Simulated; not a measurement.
# Alloy of WS2 and WSe2 (56 of 72 S sites exchanged), 108 atoms

Aim: relax the alloy cell and compare the gap by PBEsol and HSE06.

Program: an electronic-structure code, PAW, plane waves. These are calculated values, not measurements.

## (1) The system as built

108 atoms (36 W, 56 Se, 16 S); a = 19.457 Å, b = 19.457 Å, c = 18.000 Å, α = 90.00°, β = 90.00°, γ = 120.00°. All atoms were shaken off their sites by about 0.02 Å along each axis.

The runs, in order: (2) PBEsol cell relaxation at the Γ point alone, on 1 × data-centre GPU with 11 threads; (3) HSE06 single point at the Γ point alone, on 1 × data-centre GPU with 11 threads.

## (2) PBEsol relaxation of the cell and the positions

Contents of in.yaml:

```yaml
crystal:
  lattice:
    - [19.456760, 0.000000, 0.000000]
    - [-9.728380, 16.850048, 0.000000]
    - [0.000000, 0.000000, 18.000000]
  atoms:
    - { symbol: W, position: [0.053981, 0.108768, 0.501176] }
    - { symbol: W, position: [0.056119, 0.276631, 0.498807] }
    - { symbol: W, position: [0.055036, 0.445852, 0.501255] }
    - { symbol: W, position: [0.057618, 0.610598, 0.499944] }
    - { symbol: W, position: [0.057026, 0.778209, 0.499624] }
    - { symbol: W, position: [0.055327, 0.944318, 0.499476] }
    - { symbol: W, position: [0.222063, 0.111124, 0.499109] }
    - { symbol: W, position: [0.221834, 0.278439, 0.499739] }
    - { symbol: W, position: [0.223446, 0.444389, 0.499651] }
    - { symbol: W, position: [0.222960, 0.612693, 0.502864] }
    - { symbol: W, position: [0.220247, 0.776807, 0.500208] }
    - { symbol: W, position: [0.224021, 0.946138, 0.500571] }
    - { symbol: W, position: [0.388899, 0.111598, 0.501922] }
    - { symbol: W, position: [0.388906, 0.279217, 0.498612] }
    - { symbol: W, position: [0.389099, 0.443845, 0.501015] }
    - { symbol: W, position: [0.388626, 0.610185, 0.500707] }
    - { symbol: W, position: [0.388745, 0.777111, 0.499209] }
    - { symbol: W, position: [0.387271, 0.945504, 0.499263] }
    - { symbol: W, position: [0.555798, 0.111520, 0.499984] }
    - { symbol: W, position: [0.557919, 0.276719, 0.499567] }
    - { symbol: W, position: [0.557170, 0.445792, 0.499088] }
    - { symbol: W, position: [0.556110, 0.609762, 0.502129] }
    - { symbol: W, position: [0.556002, 0.778958, 0.501915] }
    - { symbol: W, position: [0.553891, 0.945215, 0.500500] }
    - { symbol: W, position: [0.722735, 0.110944, 0.501734] }
    - { symbol: W, position: [0.722550, 0.276254, 0.498436] }
    - { symbol: W, position: [0.721627, 0.443995, 0.499261] }
    - { symbol: W, position: [0.722128, 0.613507, 0.502027] }
    - { symbol: W, position: [0.721827, 0.779167, 0.499383] }
    - { symbol: W, position: [0.722808, 0.942463, 0.501278] }
    - { symbol: W, position: [0.886875, 0.109702, 0.499139] }
    - { symbol: W, position: [0.889427, 0.278032, 0.501514] }
    - { symbol: W, position: [0.890828, 0.445207, 0.498664] }
    - { symbol: W, position: [0.889888, 0.611511, 0.499912] }
    - { symbol: W, position: [0.886903, 0.775383, 0.501973] }
    - { symbol: W, position: [0.887030, 0.943845, 0.500800] }
    - { symbol: Se, position: [0.111869, 0.056369, 0.590550] }
    - { symbol: Se, position: [0.112982, 0.221926, 0.593504] }
    - { symbol: Se, position: [0.112578, 0.390638, 0.594132] }
    - { symbol: Se, position: [0.109543, 0.721205, 0.591789] }
    - { symbol: Se, position: [0.111445, 0.891364, 0.590464] }
    - { symbol: Se, position: [0.276460, 0.056424, 0.591167] }
    - { symbol: Se, position: [0.278489, 0.390376, 0.590731] }
    - { symbol: Se, position: [0.275624, 0.720730, 0.591557] }
    - { symbol: Se, position: [0.279808, 0.889239, 0.592045] }
    - { symbol: Se, position: [0.443513, 0.388618, 0.592261] }
    - { symbol: Se, position: [0.444632, 0.556602, 0.591827] }
    - { symbol: Se, position: [0.444170, 0.889555, 0.592341] }
    - { symbol: Se, position: [0.609845, 0.053844, 0.590925] }
    - { symbol: Se, position: [0.611490, 0.221954, 0.590935] }
    - { symbol: Se, position: [0.611150, 0.389816, 0.593168] }
    - { symbol: Se, position: [0.610320, 0.555180, 0.592078] }
    - { symbol: Se, position: [0.611274, 0.722450, 0.592632] }
    - { symbol: Se, position: [0.776737, 0.055844, 0.590560] }
    - { symbol: Se, position: [0.777485, 0.222769, 0.591218] }
    - { symbol: Se, position: [0.778653, 0.390410, 0.589220] }
    - { symbol: Se, position: [0.778943, 0.553376, 0.591454] }
    - { symbol: Se, position: [0.777604, 0.723962, 0.590956] }
    - { symbol: Se, position: [0.775670, 0.887983, 0.592265] }
    - { symbol: Se, position: [0.943649, 0.221869, 0.591897] }
    - { symbol: Se, position: [0.943828, 0.388359, 0.591148] }
    - { symbol: Se, position: [0.943066, 0.555619, 0.591737] }
    - { symbol: Se, position: [0.944168, 0.722417, 0.592271] }
    - { symbol: Se, position: [0.943173, 0.888020, 0.592922] }
    - { symbol: Se, position: [0.111398, 0.054467, 0.407773] }
    - { symbol: Se, position: [0.112710, 0.223323, 0.406846] }
    - { symbol: Se, position: [0.110160, 0.389854, 0.408289] }
    - { symbol: Se, position: [0.112815, 0.554758, 0.406984] }
    - { symbol: Se, position: [0.109259, 0.888596, 0.407202] }
    - { symbol: Se, position: [0.275716, 0.053658, 0.407952] }
    - { symbol: Se, position: [0.279509, 0.221806, 0.408775] }
    - { symbol: Se, position: [0.275713, 0.388963, 0.408010] }
    - { symbol: Se, position: [0.278432, 0.557265, 0.407144] }
    - { symbol: Se, position: [0.277247, 0.722299, 0.408314] }
    - { symbol: Se, position: [0.443974, 0.055695, 0.409555] }
    - { symbol: Se, position: [0.445434, 0.223285, 0.409394] }
    - { symbol: Se, position: [0.444442, 0.389188, 0.406712] }
    - { symbol: Se, position: [0.444845, 0.554375, 0.408739] }
    - { symbol: Se, position: [0.443290, 0.888440, 0.409434] }
    - { symbol: Se, position: [0.611088, 0.222314, 0.408194] }
    - { symbol: Se, position: [0.610925, 0.389665, 0.408613] }
    - { symbol: Se, position: [0.609426, 0.555280, 0.408631] }
    - { symbol: Se, position: [0.611432, 0.888323, 0.409215] }
    - { symbol: Se, position: [0.777931, 0.222361, 0.410020] }
    - { symbol: Se, position: [0.776174, 0.389138, 0.408668] }
    - { symbol: Se, position: [0.778474, 0.556399, 0.408834] }
    - { symbol: Se, position: [0.776027, 0.721278, 0.408501] }
    - { symbol: Se, position: [0.779319, 0.887814, 0.408879] }
    - { symbol: Se, position: [0.943544, 0.054669, 0.408800] }
    - { symbol: Se, position: [0.943525, 0.221363, 0.408324] }
    - { symbol: Se, position: [0.946549, 0.391167, 0.408014] }
    - { symbol: Se, position: [0.944824, 0.889480, 0.406584] }
    - { symbol: S, position: [0.111221, 0.558166, 0.591274] }
    - { symbol: S, position: [0.279291, 0.221990, 0.590322] }
    - { symbol: S, position: [0.275327, 0.554131, 0.591608] }
    - { symbol: S, position: [0.443380, 0.055590, 0.592037] }
    - { symbol: S, position: [0.446114, 0.224507, 0.591254] }
    - { symbol: S, position: [0.446115, 0.722339, 0.591797] }
    - { symbol: S, position: [0.611961, 0.889084, 0.590805] }
    - { symbol: S, position: [0.943960, 0.054126, 0.589811] }
    - { symbol: S, position: [0.110077, 0.722237, 0.408057] }
    - { symbol: S, position: [0.279768, 0.891758, 0.409134] }
    - { symbol: S, position: [0.445527, 0.722451, 0.410083] }
    - { symbol: S, position: [0.610767, 0.055953, 0.407770] }
    - { symbol: S, position: [0.612362, 0.723204, 0.408275] }
    - { symbol: S, position: [0.777281, 0.055935, 0.409005] }
    - { symbol: S, position: [0.944449, 0.554363, 0.408179] }
    - { symbol: S, position: [0.943348, 0.721332, 0.409801] }
kpoints:
  mp_grid: { grid: [1, 1, 1] }
hamiltonian:
  xc: pbesol
scf:
  occupations: { method: fermi_dirac, width: 0.01 }
relax:
  f_tol: 0.03
  max_steps: 80
  escape_saddle: false
  adjacent_minimum: "off"
  cell: { fix: [c, alpha, beta] }
output:
  forces: true
  eigenvalues: true
  populations: true
```

What it wrote:

```text
Pseudopotentials: kind: paw
Functional definition: PBEsol
  exchange = pbesol_x
  correlation = pbesol_c
Crystal: 108 atoms, lattice volume = 5901.252 Å³
Basis set: ecut = 420 eV, 115321 PW (Γ), exchange–correlation on 270×270×250 points (8 copies of the dense FFT grid, shifted against one another)
Bands: 898, of which v1, the nominal top of the filled ones, is band 748 counted from 1 (747 counted from 0)
Symmetry: 1 space group operations
Space group: P1 (ITA 1), of the structure as read, at distance tolerance 1.8e-4 Å
k-points: 1
Non-local potential: W, projectors of the file, l = 0: 3, l = 1: 2, l = 2: 2, l = 3: 1
Non-local potential: Se, projectors of the file, l = 0: 2, l = 1: 2, l = 2: 3, l = 3: 1
Non-local potential: S, projectors of the file, l = 0: 2, l = 1: 2, l = 2: 2
PAW form: soft (Blöchl's): semilocal exchange-correlation on the pseudo side does not see the compensation charge
PAW frozen core: W, regenerated for the run's functional, and the local potential with it (the file was generated under x = pbe(κ = 0.804, μ = 0.2195149727645171), c = pbe(β = 0.06672455060314922))
PAW frozen core: Se, regenerated for the run's functional, and the local potential with it (the file was generated under x = pbe(κ = 0.804, μ = 0.2195149727645171), c = pbe(β = 0.06672455060314922))
PAW frozen core: S, regenerated for the run's functional, and the local potential with it (the file was generated under x = pbe(κ = 0.804, μ = 0.2195149727645171), c = pbe(β = 0.06672455060314922))
PAW one-centre angular grid: W, 590 points (default); XC on 64 Gauss nodes
PAW one-centre angular grid: Se, 590 points (default); XC on 64 Gauss nodes
PAW one-centre angular grid: S, 110 points (default); XC on 64 Gauss nodes
Initial density: superposition of atomic densities (neutral atoms: chi_scale 0, normalization atom), corrected by the library's trained network
Initial wavefunctions: pseudopotential atomic-orbital guess
Functional: x = pbesol(κ = 0.804, μ = 0.12345679012345678), c = pbesol(β = 0.046)
SCF iter   1: F=—  HF=-687216.873205 eV  |F-HF|=—  |Δ(HF+E_count)|=         —  Δρ=3.90e-3  dr2=1.58e0  ethr=1.77e-3  ⟨swp⟩=8.0  Hψ=3360  notcnv=0  defer=83
preconditioner: auto → Resta (q_TF=auto, 2.170 Å⁻¹)  ε∞=3.1  [insulator: Δε(μ)=1.676 eV  Ē_g=8.531 eV  σ=0.010 eV  W_gap=1.00  n_scr=996 (ndim 8)  ℏωp=12.3 eV  f_vac=0.629  D(μ)=0.00/eV (n_scr^D=0)  ε∞_Penn≈3.1  vacuum switching on, ρ_ref=5.3e-3 e/Å³]
SCF iter   2: F=—  HF=-687216.799976 eV  |F-HF|=—  |Δ(HF+E_count)|=   7.32e-2  Δρ=2.40e-3  dr2=5.91e-1  ethr=1.06e-4  ⟨swp⟩=3.0  Hψ=1321  notcnv=0  defer=142
SCF iter   3: F=—  HF=-687216.763449 eV  |F-HF|=—  |Δ(HF+E_count)|=   3.65e-2  Δρ=1.30e-3  dr2=7.17e-2  ethr=3.95e-5  ⟨swp⟩=3.0  Hψ=1100  notcnv=0  defer=142
SCF iter   4: F=—  HF=-687216.808866 eV  |F-HF|=—  |Δ(HF+E_count)|=   4.54e-2  Δρ=6.05e-4  dr2=7.22e-2  ethr=4.79e-6  ⟨swp⟩=3.0  Hψ=1214  notcnv=0  defer=142
SCF iter   5: F=—  HF=-687216.809705 eV  |F-HF|=—  |Δ(HF+E_count)|=   8.39e-4  Δρ=1.84e-4  dr2=2.96e-3  ethr=4.79e-6  ⟨swp⟩=2.0  Hψ=1006  notcnv=0  defer=142
SCF iter   6: F=—  HF=-687216.800214 eV  |F-HF|=—  |Δ(HF+E_count)|=   9.49e-3  Δρ=6.34e-5  dr2=4.75e-4  ethr=1.98e-7  ⟨swp⟩=3.0  Hψ=1264  notcnv=0  defer=142
SCF iter   7: F=—  HF=-687216.800360 eV  |F-HF|=—  |Δ(HF+E_count)|=   1.46e-4  Δρ=4.27e-5  dr2=4.29e-4  ethr=3.18e-8  ⟨swp⟩=3.0  Hψ=1009  notcnv=0  defer=142
SCF iter   8: F=—  HF=-687216.800316 eV  |F-HF|=—  |Δ(HF+E_count)|=   4.41e-5  Δρ=1.90e-5  dr2=4.48e-5  ethr=2.87e-8  ⟨swp⟩=2.0  Hψ=1006  notcnv=0  defer=142
SCF iter   9: F=—  HF=-687216.805690 eV  |F-HF|=—  |Δ(HF+E_count)|=   5.37e-3  Δρ=9.60e-6  dr2=1.03e-5  ethr=3.00e-9  ⟨swp⟩=2.0  Hψ=1222  notcnv=0  defer=142
SCF iter  10: F=—  HF=-687216.805697 eV  |F-HF|=—  |Δ(HF+E_count)|=   6.76e-6  Δρ=5.17e-6  dr2=5.16e-6  ethr=6.85e-10  ⟨swp⟩=3.0  Hψ=1009  notcnv=0  defer=142
SCF iter  11: F=—  HF=-687216.805698 eV  |F-HF|=—  |Δ(HF+E_count)|=   7.63e-7  Δρ=3.09e-6  dr2=1.60e-6  ethr=3.45e-10  ⟨swp⟩=3.0  Hψ=1014  notcnv=0  defer=142
SCF iter  12: F=-687216.805698 eV  HF=-687216.805698 eV  |F-HF|=2.00e-7  |Δ(HF+E_count)|=   1.30e-7  Δρ=1.06e-6  dr2=7.64e-8  ethr=6.68e-12  ⟨swp⟩=16.0  Hψ=4785  notcnv=0
SCF 1 converged in 12 iterations: F = -687216.805698 eV  dr2 = 7.64e-8
relax step   1: F+E_penalty+E_count = -687216.80569830 eV  Δ(F+E_penalty+E_count) = +0.000e0 eV  max|allowed force component| = 2.389e0 eV/Å  Δτ_max = 0.0000 Å  P = +0.212 GPa  Ω = 5901.252 Å³  fix = [c, alpha, beta]  reactions: c +0.324 GPa; alpha +0.064, beta -0.015 GPa/rad  (12 SCF iters, dr2 threshold 1.00e-7 eV, accepted)
Crystal: 108 atoms, lattice volume = 5896.112 Å³
Basis set: ecut = 420 eV, 115281 PW (Γ), exchange–correlation on 270×270×250 points (8 copies of the dense FFT grid, shifted against one another)
Initial density: handed on by an earlier stage of this run
Initial wavefunctions: those handed on with the density
iter 1 solved again at ethr=1.78e-4 eV; its pass at ethr=3.10e-3 eV (dr2=2.66e0 eV) is discarded
SCF iter   1: F=—  HF=-687220.243628 eV  |F-HF|=—  |Δ(HF+E_count)|=         —  Δρ=5.43e-3  dr2=2.71e0  ethr=1.78e-4  ⟨swp⟩=7.0  Hψ=3812  notcnv=0
preconditioner: auto → Resta (q_TF=auto, 2.171 Å⁻¹)  ε∞=3.1  [insulator: Δε(μ)=1.613 eV  Ē_g=8.551 eV  σ=0.010 eV  W_gap=1.00  n_scr=996 (ndim 8)  ℏωp=12.3 eV  f_vac=0.629  D(μ)=0.00/eV (n_scr^D=0)  ε∞_Penn≈3.1  vacuum switching on, ρ_ref=5.3e-3 e/Å³]
SCF iter   2: F=—  HF=-687220.050119 eV  |F-HF|=—  |Δ(HF+E_count)|=   1.94e-1  Δρ=3.73e-3  dr2=2.51e0  ethr=1.78e-4  ⟨swp⟩=10.0  Hψ=1497  notcnv=0
SCF iter   3: F=—  HF=-687219.800842 eV  |F-HF|=—  |Δ(HF+E_count)|=   2.49e-1  Δρ=2.10e-3  dr2=3.52e-1  ethr=1.68e-4  ⟨swp⟩=3.0  Hψ=1077  notcnv=0  defer=142
SCF iter   4: F=—  HF=-687219.758345 eV  |F-HF|=—  |Δ(HF+E_count)|=   4.25e-2  Δρ=7.62e-4  dr2=6.00e-2  ethr=2.35e-5  ⟨swp⟩=3.0  Hψ=1104  notcnv=0  defer=142
SCF iter   5: F=—  HF=-687219.754964 eV  |F-HF|=—  |Δ(HF+E_count)|=   3.38e-3  Δρ=3.06e-4  dr2=1.13e-2  ethr=4.01e-6  ⟨swp⟩=3.0  Hψ=1019  notcnv=0  defer=142
[... from here the SCF cycle lines were not kept, up to the last twenty ...]
relax step   2: F+E_penalty+E_count = -687219.75359975 eV  Δ(F+E_penalty+E_count) = -2.948e0 eV  max|allowed force component| = 1.157e0 eV/Å  Δτ_max = 0.1923 Å  P = -0.135 GPa  Ω = 5896.112 Å³  energy of the carried Pulay correction = +3.395e-4 eV  fix = [c, alpha, beta]  reactions: c -0.271 GPa; alpha +0.014, beta -0.004 GPa/rad  (9 SCF iters, dr2 threshold 1.08e-5 eV, accepted)
Crystal: 108 atoms, lattice volume = 5892.519 Å³
Basis set: ecut = 420 eV, 115237 PW (Γ), exchange–correlation on 270×270×250 points (8 copies of the dense FFT grid, shifted against one another)
preconditioner: auto → Resta (q_TF=auto, 2.171 Å⁻¹)  ε∞=3.1  [insulator: Δε(μ)=1.718 eV  Ē_g=8.562 eV  σ=0.010 eV  W_gap=1.00  n_scr=996 (ndim 8)  ℏωp=12.3 eV  f_vac=0.629  D(μ)=0.00/eV (n_scr^D=0)  ε∞_Penn≈3.1  vacuum switching on, ρ_ref=5.3e-3 e/Å³]
relax step   3: F+E_penalty+E_count = -687220.68953978 eV  Δ(F+E_penalty+E_count) = -9.359e-1 eV  max|allowed force component| = 7.490e-2 eV/Å  Δτ_max = 0.1247 Å  P = +0.008 GPa  Ω = 5892.519 Å³  energy of the carried Pulay correction = +5.770e-4 eV  fix = [c, alpha, beta]  reactions: c +0.019 GPa; alpha +0.000, beta +0.002 GPa/rad  (9 SCF iters, dr2 threshold 1.08e-5 eV, accepted)
[... 11 lines left out ...]
relax step   4: F+E_penalty+E_count = -687220.69235755 eV  Δ(F+E_penalty+E_count) = -2.818e-3 eV  max|allowed force component| = 3.505e-3 eV/Å  Δτ_max = 0.0048 Å  P = +0.001 GPa  Ω = 5891.755 Å³  energy of the carried Pulay correction = +6.276e-4 eV  fix = [c, alpha, beta]  reactions: c +0.001 GPa; alpha -0.000, beta +0.000 GPa/rad  (7 SCF iters, dr2 threshold 3.51e-7 eV, accepted)
Initial wavefunctions: pseudopotential atomic-orbital guess (no wavefunctions were taken with the density)
iter 1 solved again at ethr=8.46e-8 eV; its pass at ethr=3.10e-3 eV (dr2=1.27e-3 eV) is discarded
SCF iter   1: F=—  HF=-687220.689511 eV  |F-HF|=—  |Δ(HF+E_count)|=         —  Δρ=1.51e-6  dr2=1.06e-7  ethr=8.46e-8  ⟨swp⟩=6.0  Hψ=6651  notcnv=0
eigensolver tolerance schedule: the retry pair's looser diagonalisation over-reported the residual by 11955.31 of it (diagonalisation noise at 0.48 of the residual, at the tolerance the schedule requests for it); recorded, not acted on — ethr = c·dr2/N_el stays at c = 1.0e-1
SCF iter   2: F=—  HF=-687220.692043 eV  |F-HF|=—  |Δ(HF+E_count)|=   2.53e-3  Δρ=9.27e-7  dr2=7.11e-8  ethr=7.08e-12  ⟨swp⟩=5.0  Hψ=2704  notcnv=0
SCF iter   3: F=—  HF=-687220.692043 eV  |F-HF|=—  |Δ(HF+E_count)|=   3.76e-8  Δρ=6.09e-7  dr2=3.00e-8  ethr=4.75e-12  ⟨swp⟩=2.0  Hψ=1142  notcnv=0
SCF iter   4: F=—  HF=-687220.692043 eV  |F-HF|=—  |Δ(HF+E_count)|=   4.09e-8  Δρ=3.29e-7  dr2=1.54e-8  ethr=2.01e-12  ⟨swp⟩=2.0  Hψ=1610  notcnv=0
SCF iter   5: F=—  HF=-687220.692043 eV  |F-HF|=—  |Δ(HF+E_count)|=   1.77e-8  Δρ=1.44e-7  dr2=2.01e-9  ethr=1.03e-12  ⟨swp⟩=2.0  Hψ=1087  notcnv=0
SCF iter   6: F=-687220.692043 eV  HF=-687220.692043 eV  |F-HF|=1.28e-9  |Δ(HF+E_count)|=   4.07e-9  Δρ=9.38e-8  dr2=4.05e-10  ethr=1.00e-12  ⟨swp⟩=9.0  Hψ=3525  notcnv=0
SCF 5 converged in 6 iterations: F = -687220.692043 eV  dr2 = 4.05e-10
relax step   5: F+E_penalty+E_count = -687220.69204309 eV  Δ(F+E_penalty+E_count) = +3.145e-4 eV  max|allowed force component| = 3.516e-3 eV/Å  Δτ_max = 0.0000 Å  P = +0.001 GPa  Ω = 5891.755 Å³  fix = [c, alpha, beta]  reactions: c +0.001 GPa; alpha -0.000, beta +0.000 GPa/rad  stress off target by 8.12e-4 GPa on what of the cell is left free  SCF on the basis re-selected at this cell (its energy [...]
SCF converged after 6 iterations
Free energy (F): -687220.692043 eV
Harris-Foulkes:  -687220.692043 eV  (|F-HF|=1.28e-9)
Internal energy: -687220.692043 eV  (E = F + TS)
E sigma→0 (E₀):  -687220.692043 eV
Fermi energy:    1.921833 eV
--- Per-component energies (eV) ---
  E_band       = -42023.689321
  E_kinetic    = 24660.489996
  E_local      = -1128684.206050  (includes V_loc(G=0)·N_el)
  E_nonlocal   = -32591.625252
  E_hartree    = 551306.106619
  E_xc         = -16913.160939
  E_vxc        = -15534.187282  (∫ρ·V_xc dr)
  E_paw        = -417658.275294  (= ΣΔE_a)
  E_vpaw       = 7513.663720  (= ΣTr[D̂ρ^β])
  E_aug_tail   = -0.036162  (compensation charges beyond the density's cutoff)
  E_ewald      = 332594.566108
  E_core_change = 65.448932  (= ΣΔE_core)
  E_smearing   = -0.000000  (= −TS)
  E_closure    = -0.000000  (closes the sum)
  Σ components = -687220.692043   (vs F -687220.692043, Δ=0.00e0)
--- Forces (eV/Å), atoms counted from 1 ---
  atom   1  W      0.00068612     0.00001356     0.00091450
  atom   2  W      0.00050652    -0.00050393    -0.00096780
[... 1 atom left out ...]
  atom   4  W      0.00248662     0.00090691    -0.00174095
  atom   5  W     -0.00154936    -0.00181827    -0.00279078
[... 5 atoms left out ...]
  atom  11  W     -0.00257465     0.00093534     0.00100317
[... 5 atoms left out ...]
  atom  17  W      0.00351636    -0.00036162     0.00101753
[... 17 atoms left out ...]
  atom  35  W      0.00062807    -0.00170197     0.00252360
[... 5 atoms left out ...]
  atom  41  Se    -0.00000387     0.00348331     0.00042073
[... 20 atoms left out ...]
  atom  62  Se    -0.00222222    -0.00094544     0.00150793
[... 20 atoms left out ...]
  atom  83  Se     0.00033716     0.00067774    -0.00297924
[... 25 atoms left out ...]
  max |Σ_I F_I| component: 3.01e-7 eV/Å
--- Stress (GPa, compression-positive) ---
        0.000323       0.000241      -0.000033
        0.000241       0.000693       0.000038
       -0.000033       0.000038       0.000687
  P = ⅓ Tr σ = 0.0006 GPa (0.006 kbar)
--- Band table (eV) ---
  k-point 0: bands = [... 736 lower levels ..., "0.5338", "0.5346", "0.5406", "0.5457", "0.5515", "0.5562", "0.5629", "0.5679", "0.5804", "0.7454", "1.0616", "1.0621", "2.7819", "2.7889", "2.7942", "2.8027", "2.8094", "2.8168", "2.8301", "2.8330", "3.2188", "3.2217", "3.2317", "3.2366", ... 138 higher levels ...]
--- Relaxed structure (4 steps of the walk, 4 accepted, 1 SCFs on fresh bases) ---
  F+E_penalty+E_count = -687220.69204309 eV   max|allowed force component| = 3.516e-3 eV/Å   (the final SCF, on the basis selected at the relaxed cell)
  cell:  # Å, volume = 5891.7551 Å³
    - [19.442242524300468, 0.0003438671310053034, -2.736232497836794e-115]
    - [-9.720823464486951, 16.835320490111357, 5.486775630954876e-115]
    - [-2.531366217245949e-115, 4.399742296084653e-115, 18.0]
  atoms:
    - { symbol: W, position: [0.05391840254098347, 0.11031867559147782, 0.49750423336570276] }
    - { symbol: W, position: [0.05575565398014336, 0.27829137900524525, 0.498310422439421] }
[... 106 atoms left out; the next input holds them all, rounded ...]
--- Löwdin populations: 108 sites ---
  site symbol       q [e]
     0      W     13.6272
     1      W     13.6404
[... 106 atoms left out ...]
  spilling = 0.005297 (of n_electrons = 1496.000000)
```

Run time: 17 s. Hardware: 1 × data-centre GPU with 11 threads, shared host; peak host memory 2.5 GiB.

Recorded steps of the relaxation (solves on a freshly chosen basis count as rows, and their energies jump a little):

| accepted step | energy change (eV) | largest force component (eV/Å) | SCF cycles | pressure (GPa) |
| --- | --- | --- | --- | --- |
| 1 | 0.000 | 2.389 | 12 | 0.21 |
| 2 | -2.948 | 1.157 | 9 | -0.13 |
| 3 | -3.884 | 0.075 | 9 | 0.01 |
| 4 | -3.887 | 0.004 | 7 | 0.00 |
| 5 | -3.886 | 0.004 | 6 | 0.00 |

Largest shifts, less the median shift:

| atom | shift (Å) | dx | dy | dz |
| --- | --- | --- | --- | --- |
| S107 | 0.223 | -0.013 | 0.063 | 0.214 |
| S101 | 0.221 | 0.007 | 0.005 | 0.221 |
| S108 | 0.207 | 0.042 | 0.004 | 0.203 |
| S97 | 0.190 | -0.028 | -0.051 | -0.181 |
| S102 | 0.178 | -0.015 | -0.074 | 0.162 |
| S95 | 0.171 | 0.030 | 0.035 | -0.165 |
| S94 | 0.171 | -0.019 | 0.012 | -0.169 |
| S105 | 0.167 | -0.028 | 0.001 | 0.165 |

|  | before | after | change |
| --- | --- | --- | --- |
| a (Å) | 19.457 | 19.442 | -0.07 % |
| b (Å) | 19.457 | 19.440 | -0.08 % |
| c (Å) | 18.000 | 18.000 | +0.00 % |
| volume (Å³/atom) | 54.641 | 54.553 | -0.16 % |

Top filled level 1.062 eV, lowest empty level 2.782 eV: 1.72 eV apart at the Γ point alone.

The top filled level lies 5.24 eV and the lowest empty level 3.52 eV below the vacuum level.

(Continued in part 2 of 2.)
